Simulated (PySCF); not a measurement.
# SVWN5/6-31G(d,p) (spherical functions) run of CH5GaOS (SMILES [OH][GaH][CH2]S)

What is the vertical ionisation energy of CH5GaOS at SVWN5/6-31G** (spherical functions)? Input form: a Python script.

The calculation is run with PySCF 2.14.0.

1 further run of the same task is left out (set aside as unsound or not needed).

## Step 1: The molecule

The species is CH5GaOS (9 atoms), meant as a singlet with charge 0. As SMILES, `[OH][GaH][CH2]S`. Geometry: a GFN2-xTB relaxation, a rough one for these elements and not checked as a minimum. This is one conformer, not always the lowest.

Bond lengths: O1–Ga2 1.699 Å, Ga2–C3 2.041 Å, C3–S4 1.826 Å, O1–H5 0.951 Å, Ga2–H6 1.563 Å, C3–H7 1.093 Å, C3–H8 1.092 Å, S4–H9 1.341 Å. Some angles: O1–Ga2–C3 117.7°, Ga2–C3–S4 106.2°, O1–Ga2–H6 121.9°, C3–Ga2–H6 120.4°, Ga2–O1–H5 156.9°, Ga2–C3–H7 114.9°, Ga2–C3–H8 111.5°, S4–C3–H7 109.3°, S4–C3–H8 106.7°, C3–S4–H9 97.5°.

## Step 2: A single-point energy at SVWN5/6-31G(d,p) (spherical functions)

job.py

```python
from pyscf import gto, dft

mol = gto.M(
    atom='''
O      0.474510     2.057118    -3.836087
Ga    -0.373032     1.442636    -0.800318
C      0.507713    -2.025295     0.638293
S     -1.018430    -2.201682     3.727768
H      0.624025     3.016154    -5.348719
H     -1.788645     3.432858     0.859315
H      2.530135    -2.389370     0.854459
H     -0.293550    -3.545523    -0.505105
H     -0.662727     0.213086     4.410394
''',
    charge=0,
    verbose=3,
    basis='6-31g**',
    unit='bohr',
    max_memory=1860,
)

calc0 = dft.RKS(mol, xc='svwn')
calc0.grids.level = 4
calc0.conv_tol = 1e-10
calc0.kernel()
if not calc0.converged:
    calc0 = calc0.newton().run(calc0.mo_coeff, calc0.mo_occ)

energy = calc0.e_tot
print('E(%s) = %.9f' % ('SVWN5', energy))
```

The run is started by

```console
$ OMP_NUM_THREADS=1 python job.py
```

Log:

```text
converged SCF energy = -2433.76284881343
E(SVWN5) = -2433.762848813
```

It took 16 s on 1 thread of Arm Neoverse V1, shared host; peak memory 0.36 GiB.

## Step 3: The doublet cation

calc.py

```python
from pyscf import gto, dft

mol = gto.M(
    atom=[
    ('O', (0.251100, 1.088580, -2.029970)),
    ('Ga', (-0.197400, 0.763410, -0.423510)),
    ('C', (0.268670, -1.071740, 0.337770)),
    ('S', (-0.538930, -1.165080, 1.972650)),
    ('H', (0.330220, 1.596080, -2.830420)),
    ('H', (-0.946510, 1.816590, 0.454730)),
    ('H', (1.338890, -1.264400, 0.452160)),
    ('H', (-0.155340, -1.876210, -0.267290)),
    ('H', (-0.350700, 0.112760, 2.333880)),
],
    verbose=4,
    spin=1,
    max_memory=1860,
    charge=1,
    basis='6-31g**',
)

calc0 = dft.UKS(mol, xc='svwn')
calc0.conv_tol = 1e-10
calc0.grids.level = 4
calc0.kernel()
if not calc0.converged:
    calc0 = calc0.newton().run(calc0.mo_coeff, calc0.mo_occ)

e_final = calc0.e_tot
print('E = %.10f Eh' % e_final)
```

The run is started by

```console
$ OMP_NUM_THREADS=1 python calc.py
```

Log:

```text
PySCF version 2.14.0

[... 141 lines left out ...]
converged SCF energy = -2433.4481951885  <S^2> = 0.75106519  2S+1 = 2.0010649
E = -2433.4481951885 Eh
```

Wall time 37 s (1 thread of Arm Neoverse V1, shared host); peak memory 0.36 GiB.

## Step 4: Summary of results

At SVWN5/6-31G** (spherical functions):

| quantity | value |
| --- | --- |
| singlet CH5GaOS: total energy | -2433.76285 Eh |
| singlet CH5GaOS: dipole moment | 2.52 D |
| singlet CH5GaOS: HOMO energy | -5.31 eV |
| singlet CH5GaOS: LUMO energy | -1.84 eV |
| singlet CH5GaOS: HOMO–LUMO gap | 3.47 eV |
| doublet cation: total energy | -2433.44820 Eh |
| doublet cation: HOMO energy (highest over α and β) | -12.01 eV |
| doublet cation: LUMO energy (lowest over α and β) | -11.61 eV |
| doublet cation: ⟨S²⟩ | 0.751 |
| vertical ionisation energy (to the doublet cation) | 8.562 eV |

What this shows: The vertical ionisation energy comes to 8.56 eV (826 kJ/mol). −ε(HOMO) before ionisation, 5.31 eV, is 3.26 eV below this ionisation energy. Mulliken charges (singlet CH5GaOS) run from -0.58 on O1 to +0.34 on H5. Mulliken charges (doublet cation) run from -0.51 on C3 to +0.39 on H5; they depend strongly on the basis.
